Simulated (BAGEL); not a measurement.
# Be2H2Cl2O2 ((ClBe-mu-OH)2): RI-MP2/def2-SVP (density fitting with qzvpp-jkfit)

What is the energy change on altering one bond length of Be2H2Cl2O2 ((ClBe-mu-OH)2) at RI-MP2/def2-SVP (density fitting with qzvpp-jkfit)? 

The results are computed with BAGEL 1.2.2.

5 further runs of the same task are left out: 1 that didn't finish, 4 set aside as unsound or not needed. Runs told in other sessions of the task aren't counted.

### Step 1. Starting point

Be2H2Cl2O2: 8 atoms, total charge 0, spin state singlet. The shape comes from GFN2-xTB, which is rough for such elements, and wasn't checked as a minimum.

Bond lengths: Be1–Cl2 1.801 Å, Be1–O3 1.581 Å, O3–Be4 1.582 Å, Be4–Cl5 1.802 Å, Be1–O6 1.582 Å, Be4–O6 1.580 Å, O3–H7 0.954 Å, O6–H8 0.954 Å. Some angles: Cl2–Be1–O3 134.5°, Cl2–Be1–O6 134.5°, O3–Be1–O6 91.1°, Be1–O3–Be4 88.9°, O3–Be4–Cl5 134.4°, O3–Be4–O6 91.1°, Cl5–Be4–O6 134.5°, Be1–O6–Be4 88.9°, Be1–O3–H7 135.6°, Be4–O3–H7 135.5°.

### Step 2. The energy at RI-MP2/def2-SVP (density fitting with qzvpp-jkfit)

input.json

```json
{ "bagel": [

{
  "title": "molecule",
  "basis": "svp",
  "df_basis": "qzvpp-jkfit",
  "angstrom": true,
  "geometry": [
    { "atom": "Be", "xyz": [   -0.372180,    0.943860,    0.445310 ] },
    { "atom": "Cl", "xyz": [   -0.968950,    2.479180,    1.173830 ] },
    { "atom": "O", "xyz": [    0.386630,    0.573560,   -0.891630 ] },
    { "atom": "Be", "xyz": [    0.371700,   -0.943440,   -0.444440 ] },
    { "atom": "Cl", "xyz": [    0.986270,   -2.476350,   -1.165430 ] },
    { "atom": "O", "xyz": [   -0.392110,   -0.574190,    0.889000 ] },
    { "atom": "H", "xyz": [    0.714540,    1.057170,   -1.645840 ] },
    { "atom": "H", "xyz": [   -0.725890,   -1.059800,    1.639210 ] }
  ]
},
{
  "title": "hf"
},
{
  "title": "mp2",
  "ncore": 12
}

]}
```

Started as:

```sh
$ BAGEL_NUM_THREADS=1 BAGEL input.json > input.out
```

The log of the run:

```text
* using 1 threads per process

  ===============================================================
  ===============================================================

  *** Geometry ***

  { "atom" : "Be", "xyz" : [     -0.703318,      1.783637,      0.841514 ] },
  { "atom" : "Cl", "xyz" : [     -1.831050,      4.684971,      2.218217 ] },
  { "atom" : "O", "xyz" : [      0.730625,      1.083871,     -1.684937 ] },
  { "atom" : "Be", "xyz" : [      0.702411,     -1.782843,     -0.839870 ] },
  { "atom" : "Cl", "xyz" : [      1.863780,     -4.679623,     -2.202344 ] },
  { "atom" : "O", "xyz" : [     -0.740981,     -1.085062,      1.679967 ] },
  { "atom" : "H", "xyz" : [      1.350285,      1.997762,     -3.110187 ] },
  { "atom" : "H", "xyz" : [     -1.371733,     -2.002732,      3.097658 ] },

  Number of auxiliary basis functions:      548

  Since a DF basis is specified, we compute 2- and 3-index integrals:
    o Being stored without compression. Storage requirement is 0.037 GB

  Number of basis functions:       92
  Number of electrons      :       60

    * METHOD: MOLECULE                             0.30

  *** RHF ***

  === Nuclear Repulsion ===
   263.3537052310

      * DIIS with orbital gradients will be used.

  === RHF iteration (svp) ===
      0      -1098.85377116          0.01830921           0.11
      1      -1099.01976453          0.01143813           0.10
      2      -1099.08416988          0.00101398           0.10
      3      -1099.08518144          0.00026824           0.10
      4      -1099.08525924          0.00004930           0.11
      5      -1099.08526290          0.00000856           0.10
      6      -1099.08526305          0.00000201           0.10
      7      -1099.08526306          0.00000043           0.10
      8      -1099.08526306          0.00000013           0.10
      9      -1099.08526306          0.00000005           0.11
     10      -1099.08526306          0.00000001           0.10
     11      -1099.08526306          0.00000000           0.10
    * SCF iteration converged.

    * Permanent dipole moment:
           (    0.016531,     0.001570,     0.006010) a.u.

    * METHOD: HF                                   1.47

  *** RHF ***

  === Nuclear Repulsion ===
   263.3537052310

      * DIIS with orbital gradients will be used.

  === RHF iteration (svp) ===
      0      -1099.08526306          0.00000000           0.10
    * SCF iteration converged.

    * Permanent dipole moment:
           (    0.016531,     0.001570,     0.006010) a.u.

  === DF-MP2 calculation ===

    * freezing 12 orbitals
    * 3-index integral transformation done
    * assembly done

      MP2 correlation energy:   -0.7006764997      0.07

      MP2 total energy:       -1099.7859395590

    * METHOD: MP2                                  0.30

  ===============================================================
```

Run time: 2.2 s. Hardware: 1 thread of Arm Neoverse V1, shared host; peak memory 0.14 GiB.

### Step 3. The distorted shape at the same level

input.json

```json
{ "bagel": [

{
  "title": "molecule",
  "basis": "svp",
  "df_basis": "qzvpp-jkfit",
  "angstrom": true,
  "geometry": [
    { "atom": "Be", "xyz": [   -0.282666,    0.713565,    0.336034 ] },
    { "atom": "Cl", "xyz": [   -0.968950,    2.479180,    1.173830 ] },
    { "atom": "O", "xyz": [    0.476144,    0.343265,   -1.000906 ] },
    { "atom": "Be", "xyz": [    0.461214,   -1.173735,   -0.553716 ] },
    { "atom": "Cl", "xyz": [    1.075784,   -2.706645,   -1.274706 ] },
    { "atom": "O", "xyz": [   -0.302596,   -0.804485,    0.779724 ] },
    { "atom": "H", "xyz": [    0.804054,    0.826875,   -1.755116 ] },
    { "atom": "H", "xyz": [   -0.636376,   -1.290095,    1.529934 ] }
  ]
},
{ "title": "hf", "charge": 0 },
{ "title": "mp2", "charge": 0, "ncore": 12 }

]}
```

Started as:

```sh
$ BAGEL_NUM_THREADS=1 BAGEL input.json > input.out
```

The log of the run:

```text
* using 1 threads per process

  ===============================================================
  ===============================================================

  *** Geometry ***

  { "atom" : "Be", "xyz" : [     -0.534161,      1.348442,      0.635012 ] },
  { "atom" : "Cl", "xyz" : [     -1.831050,      4.684971,      2.218217 ] },
  { "atom" : "O", "xyz" : [      0.899782,      0.648677,     -1.891438 ] },
  { "atom" : "Be", "xyz" : [      0.871568,     -2.218038,     -1.046372 ] },
  { "atom" : "Cl", "xyz" : [      2.032937,     -5.114818,     -2.408845 ] },
  { "atom" : "O", "xyz" : [     -0.571824,     -1.520256,      1.473465 ] },
  { "atom" : "H", "xyz" : [      1.519442,      1.562567,     -3.316689 ] },
  { "atom" : "H", "xyz" : [     -1.202576,     -2.437926,      2.891156 ] },

  Number of auxiliary basis functions:      548

  Since a DF basis is specified, we compute 2- and 3-index integrals:
    o Being stored without compression. Storage requirement is 0.037 GB

  Number of basis functions:       92
  Number of electrons      :       60

    * METHOD: MOLECULE                             0.30

  *** RHF ***

  === Nuclear Repulsion ===
   255.2583969744

      * DIIS with orbital gradients will be used.

  === RHF iteration (svp) ===
      0      -1098.84326989          0.01821955           0.11
      1      -1099.01298118          0.01132683           0.10
      2      -1099.07647890          0.00100503           0.10
      3      -1099.07746043          0.00027882           0.10
      4      -1099.07754463          0.00004845           0.11
      5      -1099.07754800          0.00000869           0.11
      6      -1099.07754815          0.00000221           0.11
      7      -1099.07754816          0.00000059           0.11
      8      -1099.07754816          0.00000016           0.11
      9      -1099.07754816          0.00000005           0.11
     10      -1099.07754816          0.00000002           0.11
     11      -1099.07754816          0.00000000           0.10
    * SCF iteration converged.

    * Permanent dipole moment:
           (   -0.144610,     0.415776,     0.202480) a.u.

    * METHOD: HF                                   1.47

  *** RHF ***

  === Nuclear Repulsion ===
   255.2583969744

      * DIIS with orbital gradients will be used.

  === RHF iteration (svp) ===
      0      -1099.07754816          0.00000000           0.10
    * SCF iteration converged.

    * Permanent dipole moment:
           (   -0.144610,     0.415776,     0.202480) a.u.

  === DF-MP2 calculation ===

    * freezing 12 orbitals
    * 3-index integral transformation done
    * assembly done

      MP2 correlation energy:   -0.6997781631      0.07

      MP2 total energy:       -1099.7773263265

    * METHOD: MP2                                  0.30

  ===============================================================
```

Run time: 2.2 s. Hardware: 1 thread of Arm Neoverse V1, shared host; peak memory 0.14 GiB.

### Step 4. Outcome

Level: RI-MP2/def2-SVP (density fitting with qzvpp-jkfit), 12 core orbitals frozen.

| quantity | value |
| --- | --- |
| first shape: total energy | -1099.78594 Eh |
| first shape: correlation energy (12 core orbitals frozen) | -700.7 mEh |
| distorted shape: total energy | -1099.77733 Eh |
| distorted shape: correlation energy (12 core orbitals frozen) | -699.8 mEh |
| energy change with the Be1–Cl2 bond stretched from 1.801 to 2.071 Å | 0.234 eV |

With the Be1–Cl2 bond stretched from 1.801 to 2.071 Å the energy rises by 0.23 eV (5.4 kcal/mol). The first shape isn't relaxed at this level, so the change isn't measured from a minimum.
